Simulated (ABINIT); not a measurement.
# GaPt2 (Fm-3m) in ABINIT: notebook

One crystal, GaPt2, is run at these levels: PBE, LDA; tasks: relaxation of cell and atoms, single point.

All numbers are computed with ABINIT 10.8.3 (patched build); they aren't measurements. Logs are shortened: lines on timing, memory, paths and dates and some standing lists are left out, and cuts for length are marked. The log counts tension as positive stress, the text compression.

## Step 1: The structure

It takes space group Fm-3m (No. 225, cubic). The conventional cell has a = 6.049 Å, b = 6.049 Å, c = 6.049 Å, α = 90.00°, β = 90.00°, γ = 90.00°. Ga (site symmetry m-3m) is surrounded by 8 Pt at 2.62 Å. Pt (site symmetry -43m) is surrounded by 4 Ga at 2.62 Å.

The cell was built by a generator and needn't be a form met in nature.

## Step 2: Relaxation of cell and atoms, PBE

run.abi reads:

```
# Pseudopotentials
pp_dirpath "./"
pseudos "Ga.GGA_PBE-JTH.xml, Pt.GGA_PBE-JTH.xml"

# Structure
acell 8.0824252515 8.0824252515 8.0824252515
rprim
     0.0000000000     0.7071067812     0.7071067812
     0.7071067812     0.0000000000     0.7071067812
     0.7071067812     0.7071067812     0.0000000000
ntypat 2
znucl 31 78
natom 3
typat 1 2 2
xred
     0.0000000000     0.0000000000     0.0000000000
     0.2500000000     0.2500000000     0.2500000000
     0.7500000000     0.7500000000     0.7500000000
chkprim 0
chksymtnons 0
tolsym 1.0e-6

# Plane-wave basis
ecut 544.227725 eV
pawecutdg 40.0

# k points
kptopt 1
ngkpt 8 8 8
nshiftk 1
shiftk 0.0 0.0 0.0

# Exchange and correlation
ixc 11

# Bands and occupations
nband 21
occopt 3
tsmear 0.05 eV

# SCF cycle
nstep 100
tolvrs 1.0e-9

# Output
iomode 3
prtwf 0
prtden 0
prteig 0
prtebands 0
enunit 1

# Relaxation
ionmov 2
ntime 60
tolmxf 0.0002
optcell 2
dilatmx 1.15
ecutsm 0.5
chkdilatmx 0
```

Potentials or basis: JTH PAW PBE v2.0.

The run is started by

```
$ abinit run.abi > log 2>&1
```

run.abo:

```text
.Version 10.8.3 of ABINIT
 Symmetries : space group Fm -3 m (#225); Bravais cF (face-center cubic)
================================================================================
 Values of the parameters that define the memory need of the present run
     intxc =       0    ionmov =       2      iscf =      17    lmnmax =      18
     lnmax =       6     mgfft =      40  mpssoang =       3    mqgrid =    3001
     natom =       3  nloc_mem =       2    nspden =       1   nspinor =       1
    nsppol =       1      nsym =      48    n1xccc =       1    ntypat =       2
    occopt =       3   xclevel =       2
       mpw =        2439          nfft =       64000          nkpt =          29
 PAW method is used; the additional fine FFT grid is defined by:
   mgfftf=        54    nfftf =    157464
================================================================================
================================================================================

--------------------------------------------------------------------------------
------------- Echo of variables that govern the present computation ------------
--------------------------------------------------------------------------------
 -outvars: echo values of preprocessed input variables --------
            acell      8.0824252515E+00  8.0824252515E+00  8.0824252515E+00 Bohr
              amu      6.97230000E+01  1.95080000E+02
       chkdilatmx           0
          chkprim           0
      chksymtnons           0
          dilatmx      1.15000000E+00
             ecut      2.00000000E+01 Hartree
           ecutsm      5.00000000E-01 Hartree
           enunit           1
           ionmov           2
              ixc          11
         kptrlatt        8    0    0      0    8    0      0    0    8
          kptrlen      6.46594020E+01
            natom           3
            nband          21
            ngfft          40      40      40
          ngfftdg          54      54      54
             nkpt          29
            nstep         100
             nsym          48
            ntime          60
           ntypat           2
           occopt           3
          optcell           2
        pawecutdg      4.00000000E+01 Hartree
         pawxcdev           0
           prtden           0
        prtebands           0
           prteig           0
            prtwf           0
            rprim      0.0000000000E+00  7.0710678120E-01  7.0710678120E-01
                       7.0710678120E-01  0.0000000000E+00  7.0710678120E-01
                       7.0710678120E-01  7.0710678120E-01  0.0000000000E+00
          spgroup         225
           tolmxf      2.00000000E-04
           tolsym      1.00000000E-06
           tolvrs      1.00000000E-09
           tsmear      1.83746611E-03 Hartree
            typat      1  2  2
           useylm           1
           xangst      0.0000000000E+00  0.0000000000E+00  0.0000000000E+00
                       1.5121603140E+00  1.5121603140E+00  1.5121603140E+00
                       4.5364809420E+00  4.5364809420E+00  4.5364809420E+00
            xcart      0.0000000000E+00  0.0000000000E+00  0.0000000000E+00
                       2.8575688519E+00  2.8575688519E+00  2.8575688519E+00
                       8.5727065558E+00  8.5727065558E+00  8.5727065558E+00
             xred      0.0000000000E+00  0.0000000000E+00  0.0000000000E+00
                       2.5000000000E-01  2.5000000000E-01  2.5000000000E-01
                       7.5000000000E-01  7.5000000000E-01  7.5000000000E-01
            znucl       31.00000   78.00000

================================================================================

 chkinp: Checking input parameters for consistency.

================================================================================
== DATASET  1 ==================================================================

--- !DatasetInfo
iteration_state: {dtset: 1, }
dimensions: {natom: 3, nkpt: 29, mband: 21, nsppol: 1, nspinor: 1, nspden: 1, mpw: 2439, }
cutoff_energies: {ecut:  20.0, pawecutdg:  40.0, }
electrons: {nelect:   3.30000000E+01, charge:   0.00000000E+00, occopt:   3.00000000E+00, tsmear:   1.83746611E-03, }
meta: {optdriver: 0, ionmov: 2, optcell: 2, iscf: 17, paral_kgb: 0, }
...

 Exchange-correlation functional for the present dataset will be:
  GGA: Perdew-Burke-Ernzerhof functional - ixc=11
  J.P.Perdew, K.Burke, M.Ernzerhof, PRL 77, 3865 (1996)
[... 22 lines left out ...]
 Spheres core radius: rc_sph= 2.10359248
 Shapefunction is BESSEL type: shapef(r,l)=aa(1,l)*jl(q(1,l)*r)+aa(2,l)*jl(q(2,l)*r)
 Radius for shape functions =  1.80829011
 Compensation charge density is not taken into account in XC energy/potential

- pspini: atom type   2  psp file is ./Pt.GGA_PBE-JTH.xml
 Pseudopotential format is: paw10
 basis_size (lnmax)=  6 (lmn_size= 18), orbitals=   0   0   1   1   2   2
 Spheres core radius: rc_sph= 2.51621648
 Shapefunction is SIN type: shapef(r)=[sin(pi*r/rshp)/(pi*r/rshp)]**2
 Radius for shape functions =  2.25451594
 Compensation charge density is not taken into account in XC energy/potential

   2.88431272E+03                                ecore*ucvol(ha*bohr**3)
--------------------------------------------------------------------------------

================================================================================

=== [ionmov= 2] Broyden-Fletcher-Goldfarb-Shanno method (forces)
================================================================================

--- Iteration: ( 1/60) Internal Cycle: (1/1)
--------------------------------------------------------------------------------

---SELF-CONSISTENT-FIELD CONVERGENCE--------------------------------------------
[... 543 lines left out ...]
 Difference of energy with previous step (new-old):
           Absolute (Ha)=-8.79657E-07
           Relative     =-6.60528E-09

 At Broyd/MD step   5, gradients are converged :
  max grad (force/stress) = 1.1615E-05 < tolmxf= 2.0000E-04 ha/bohr (free atoms)

================================================================================

 ----iterations are completed or convergence reached----

 Mean square residual over all n,k,spin=   45.049E-09; max=  27.429E-06
 reduced coordinates (array xred) for    3 atoms
       0.000000000000     -0.000000000000     -0.000000000000
       0.250000000000      0.250000000000      0.250000000000
       0.750000000000      0.750000000000      0.750000000000
 rms dE/dt=  0.0000E+00; max dE/dt=  0.0000E+00; dE/dt below (all hartree)
    1       0.000000000000      0.000000000000      0.000000000000
    2       0.000000000000      0.000000000000      0.000000000000
    3       0.000000000000      0.000000000000      0.000000000000

 cartesian coordinates (angstrom) at end:
    1     -0.00000000000000     0.00000000000000     0.00000000000000
    2      1.46866911425170     1.46866911425170     1.46866911425170
    3      4.40600734275509     4.40600734275509     4.40600734275509

 cartesian forces (hartree/bohr) at end:
    1     -0.00000000000000    -0.00000000000000    -0.00000000000000
    2     -0.00000000000000    -0.00000000000000    -0.00000000000000
    3     -0.00000000000000    -0.00000000000000    -0.00000000000000
 frms,max,avg= 0.0000000E+00 0.0000000E+00   0.000E+00  0.000E+00  0.000E+00 h/b

 cartesian forces (eV/Angstrom) at end:
    1     -0.00000000000000    -0.00000000000000    -0.00000000000000
    2     -0.00000000000000    -0.00000000000000    -0.00000000000000
    3     -0.00000000000000    -0.00000000000000    -0.00000000000000
 frms,max,avg= 0.0000000E+00 0.0000000E+00   0.000E+00  0.000E+00  0.000E+00 e/A
 length scales=  7.849966849018  7.849966849018  7.849966849018 bohr
              =  4.154023560026  4.154023560026  4.154023560026 angstroms
 Fermi (or HOMO) energy (eV) =   6.78254   Average Vxc (eV)= -11.15456
 Eigenvalues (   eV  ) for nkpt=  29  k points:
 kpt#   1, nband= 21, wtk=  0.00195, kpt=  0.0000  0.0000  0.0000 (reduced coord)
  -7.53570   -7.53570   -7.53570   -7.48751   -7.48751   -3.33302    1.72819    1.72819
   1.72819    2.20931    2.20931    5.72587    5.72587    5.72587    6.91174    6.91174
  11.40319   12.74879   12.74879   12.74879   14.10139
 prteigrs : prtvol=0 or 1, do not print more k-points.

--- !EnergyTerms
iteration_state     : {dtset: 1, itime: 5, icycle: 1, }
comment             : Components of total free energy in Hartree
kinetic             :  2.07164061206118E+01
hartree             :  3.00062954695149E+01
xc                  : -7.28713490688544E+00
Ewald energy        : -1.04794900987872E+02
psp_core            :  8.43245193730725E+00
local_psp           : -8.55257132586525E+01
PAW spherical_terms :  5.27828115831291E+00
internal            : -1.33174314467663E+02
'-kT*entropy'       : -4.90619201003701E-04
total_energy        : -1.33174805086864E+02
total_energy_eV     : -3.62387105945190E+03
...

--- !EnergyTermsDC
iteration_state     : {dtset: 1, itime: 5, icycle: 1, }
comment             : '"Double-counting" decomposition of free energy'
band_energy         :  1.11385934030366E-01
Ewald energy        : -1.04794900987872E+02
psp_core            :  8.43245193730725E+00
xc_dc               : -2.86790386044735E+01
PAW spherical_terms : -8.24419587628815E+00
internal            : -1.33174297597296E+02
'-kT*entropy'       : -4.90619201003701E-04
total_energy_dc     : -1.33174788216497E+02
total_energy_dc_eV  : -3.62387060038582E+03
...

--- !EnergyTermsWithPAWCore
iteration_state     : {dtset: 1, itime: 5, icycle: 1, }
comment             : 'Components of total free energy, including PAW core contributions'
Total energy        : -3.87715766323031E+04
Total energy DC     : -3.87715766154328E+04
Total energy (eV)   : -1.05502834710725E+06
Total energy DC (eV): -1.05502834664819E+06
...

 Cartesian components of stress tensor (hartree/bohr^3)
  sigma(1 1)=  1.16148452E-07  sigma(3 2)=  0.00000000E+00
  sigma(2 2)=  1.16148452E-07  sigma(3 1)=  0.00000000E+00
  sigma(3 3)=  1.16148452E-07  sigma(2 1)=  0.00000000E+00

-Cartesian components of stress tensor (GPa)         [Pressure= -3.4172E-03 GPa]
- sigma(1 1)=  3.41720544E-03  sigma(3 2)=  0.00000000E+00
- sigma(2 2)=  3.41720544E-03  sigma(3 1)=  0.00000000E+00
- sigma(3 3)=  3.41720545E-03  sigma(2 1)=  0.00000000E+00

== END DATASET(S) ==============================================================
================================================================================

 -outvars: echo values of variables after computation  --------
            acell      7.8499668490E+00  7.8499668490E+00  7.8499668490E+00 Bohr
           etotal     -1.3317478822E+02
            fcart     -0.0000000000E+00 -0.0000000000E+00 -0.0000000000E+00
                      -0.0000000000E+00 -0.0000000000E+00 -0.0000000000E+00
                      -0.0000000000E+00 -0.0000000000E+00 -0.0000000000E+00
            rprim      0.0000000000E+00  7.0710678119E-01  7.0710678119E-01
                       7.0710678119E-01  0.0000000000E+00  7.0710678119E-01
                       7.0710678119E-01  7.0710678119E-01  0.0000000000E+00
           strten      1.1614845227E-07  1.1614845229E-07  1.1614845231E-07
                       0.0000000000E+00  0.0000000000E+00  0.0000000000E+00
           xangst     -8.7225416679E-31  1.3895659766E-31  5.9434097148E-31
                       1.4686691143E+00  1.4686691143E+00  1.4686691143E+00
                       4.4060073428E+00  4.4060073428E+00  4.4060073428E+00
             xred      2.7330045283E-31 -7.0960468379E-32 -2.2599347391E-31
                       2.5000000000E-01  2.5000000000E-01  2.5000000000E-01
                       7.5000000000E-01  7.5000000000E-01  7.5000000000E-01
 Calculation completed.
```

Wall time 5 min (1 thread of Arm Neoverse V2, shared host); peak memory 0.2 GiB.

What came out:

```
Free energy                                           : -3623.8706 eV
Relaxed volume                                        : 16.90 Å³/atom
Relaxed cell                                          : a = 4.154 Å, b = 4.154 Å, c = 4.154 Å, α = 60.00°, β = 60.00°, γ = 60.00°
Space group after relaxing (to 0.05 Å)                : Fm-3m (No. 225)
Energy gained by relaxing                             : 62.0 meV/atom
Ionic steps                                           : 5
Pressure after relaxing                               : 0.0 GPa
Band gap on the k mesh                                : none (metal or under the smearing width)
Valence electrons inside the program's atomic spheres : Ga 11.15; Pt 8.59
```

The path:
```
step  energy change (eV)  largest force (eV/Å)  pressure (GPa)  volume (Å³)
   1              0.0000                0.0000          -11.72        55.32
   2             -0.1191                0.0000           -7.59        53.36
   3             -0.1835                0.0000            1.67        50.20
   4             -0.1860                0.0000           -0.16        50.73
   5             -0.1860                0.0000            0.00        50.69
```

Final structure:
```cif
data_structure
_symmetry_space_group_name_H-M 'P 1'
_symmetry_Int_Tables_number 1
_cell_length_a 4.1540
_cell_length_b 4.1540
_cell_length_c 4.1540
_cell_angle_alpha 60.000
_cell_angle_beta 60.000
_cell_angle_gamma 60.000
_cell_volume 50.69
loop_
_atom_site_label
_atom_site_type_symbol
_atom_site_fract_x
_atom_site_fract_y
_atom_site_fract_z
_atom_site_occupancy
Ga1 Ga 0.00000 0.00000 0.00000 1
Pt1 Pt 0.25000 0.25000 0.25000 1
Pt2 Pt 0.75000 0.75000 0.75000 1
```

## Step 3: Single point, PBE

run.abi reads:

```
pp_dirpath "./"
pseudos "Ga.GGA_PBE-JTH.xml, Pt.GGA_PBE-JTH.xml"

acell 3*1.0 Angstrom
rprim
     0.0000000000     2.9373382300     2.9373382300
     2.9373382300     0.0000000000     2.9373382300
     2.9373382300     2.9373382300     0.0000000000
ntypat 2
znucl 31 78
natom 3
typat 1 2 2
xcart
     0.0000000000     0.0000000000     0.0000000000
     1.4686691150     1.4686691150     1.4686691150
     4.4060073450     4.4060073450     4.4060073450 Angstrom
chkprim 0
chksymtnons 0
tolsym 1.0e-6

ecut 20.0
pawecutdg 40.0

kptopt 1
ngkpt 8 8 8
nshiftk 1
shiftk 0.0 0.0 0.0

ixc 11

nband 21
occopt 3
tsmear 0.05 eV

nstep 100
tolvrs 1.0e-9

iomode 3
prtwf 0
prteig 0
prtebands 0
enunit 2
prtden 1
prtvha 1
prtvclmb 1
prtpot 1
```

Potentials or basis: JTH PAW PBE v2.0.

The run is started by

```
$ abinit run.abi > log 2>&1
```

Run time: 40 s. Hardware: 1 thread of Arm Neoverse V2, shared host; peak memory 0.16 GiB.

It converged, with:

| Property | Result |
| --- | --- |
| Free energy | -3623.8713 eV |
| Pressure | -0.1 GPa |
| Band gap on the k mesh | none (metal or under the smearing width) |
| Valence electrons inside the program's atomic spheres | Ga 11.15; Pt 8.59 |

Levels at points of the mesh, in eV from the Fermi level:
```
           k point  band 12  band 13  band 14  band 15  band 16  band 17  band 18  band 19  band 20  band 21
(0.00, 0.00, 0.00)    -1.06    -1.06    -1.06     0.13     0.13     4.62     5.97     5.97     5.97     7.32
(0.50, 0.00, 0.00)    -2.51    -2.51    -2.43    -2.34    -2.34    -1.81     5.33     5.73     5.73     8.45
(0.50, 0.50, 0.00)    -2.92    -2.09    -2.09    -0.99     0.04     0.36     0.36     0.98     4.35     7.39
```

The run has no spin-orbit coupling, so splittings on Pt are missing.

## Step 4: Single point, LDA

run.abi reads:

```
# Pseudopotentials
pp_dirpath "./"
pseudos "Ga.LDA_PW-JTH.xml, Pt.LDA_PW-JTH.xml"

# Structure
acell 4.1540235621 4.1540235621 4.1540235621 Angstrom
rprim
     0.0000000000     0.7071067812     0.7071067812
     0.7071067812     0.0000000000     0.7071067812
     0.7071067812     0.7071067812     0.0000000000
ntypat 2
znucl 31 78
natom 3
typat 1 2 2
xred
     0.0000000000     0.0000000000     0.0000000000
     0.2500000000     0.2500000000     0.2500000000
     0.7500000000     0.7500000000     0.7500000000
chkprim 0
chksymtnons 0
tolsym 1.0e-6

# Plane-wave basis
ecut 20.0
pawecutdg 40.0

# k points
kptopt 1
ngkpt 8 8 8
nshiftk 1
shiftk 0.0 0.0 0.0

# Exchange and correlation
ixc 7

# Bands and occupations
nband 21
occopt 3
tsmear 0.05 eV

# SCF cycle
nstep 100
tolvrs 1.0e-9

# Output
iomode 3
prtwf 0
prtden 0
prteig 0
prtebands 0
enunit 1
```

Potentials or basis: JTH PAW LDA v2.0.

The run is started by

```
$ abinit run.abi > log 2>&1
```

Run time: 38 s. Hardware: 1 thread of Arm Neoverse V2, shared host; peak memory 0.13 GiB.

The run converged. Its results:

```
Free energy                                           : -3638.9406 eV
Pressure                                              : -12.0 GPa
Band gap on the k mesh                                : none (metal or under the smearing width)
Valence electrons inside the program's atomic spheres : Ga 11.17; Pt 8.58
```

Levels at points of the mesh, in eV from the Fermi level:
```tsv
k point	band 12	band 13	band 14	band 15	band 16	band 17	band 18	band 19	band 20	band 21
(0.00, 0.00, 0.00)	-1.02	-1.02	-1.02	0.14	0.14	4.47	5.96	5.96	5.96	7.27
(0.50, 0.00, 0.00)	-2.49	-2.49	-2.41	-2.31	-2.31	-1.80	5.23	5.72	5.72	8.46
(0.50, 0.50, 0.00)	-2.90	-2.05	-2.05	-0.95	0.05	0.36	0.36	0.97	4.29	7.35
```

The run has no spin-orbit coupling, so splittings on Pt are missing.

## Step 5: The runs side by side

```csv
task,level,potentials or basis,cell,cell freedom (optcell),cutoff smearing ecutsm (Ha),optimiser (ionmov),force stop (Ha/bohr),gap on the mesh (eV),pressure (GPa)
relaxation of cell and atoms,PBE,JTH PAW PBE v2.0,relaxed,2,0.5,2,0.0002,none,0.0
single point,PBE,JTH PAW PBE v2.0,"cell taken from the last step of an earlier PBE relaxation by this program, which needn't have reached its minimum",-,-,-,-,none,-0.1
single point,LDA,JTH PAW LDA v2.0,"cell taken from the last step of an earlier PBE relaxation by this program, which needn't have reached its minimum",-,-,-,-,none,-12.0
```

Alike in all rows: no spin polarisation; k mesh 8 × 8 × 8; cutoff (eV) 544; smearing fermi-dirac 0.05 eV.

Absolute energies hang on the potentials; compare differences alone.
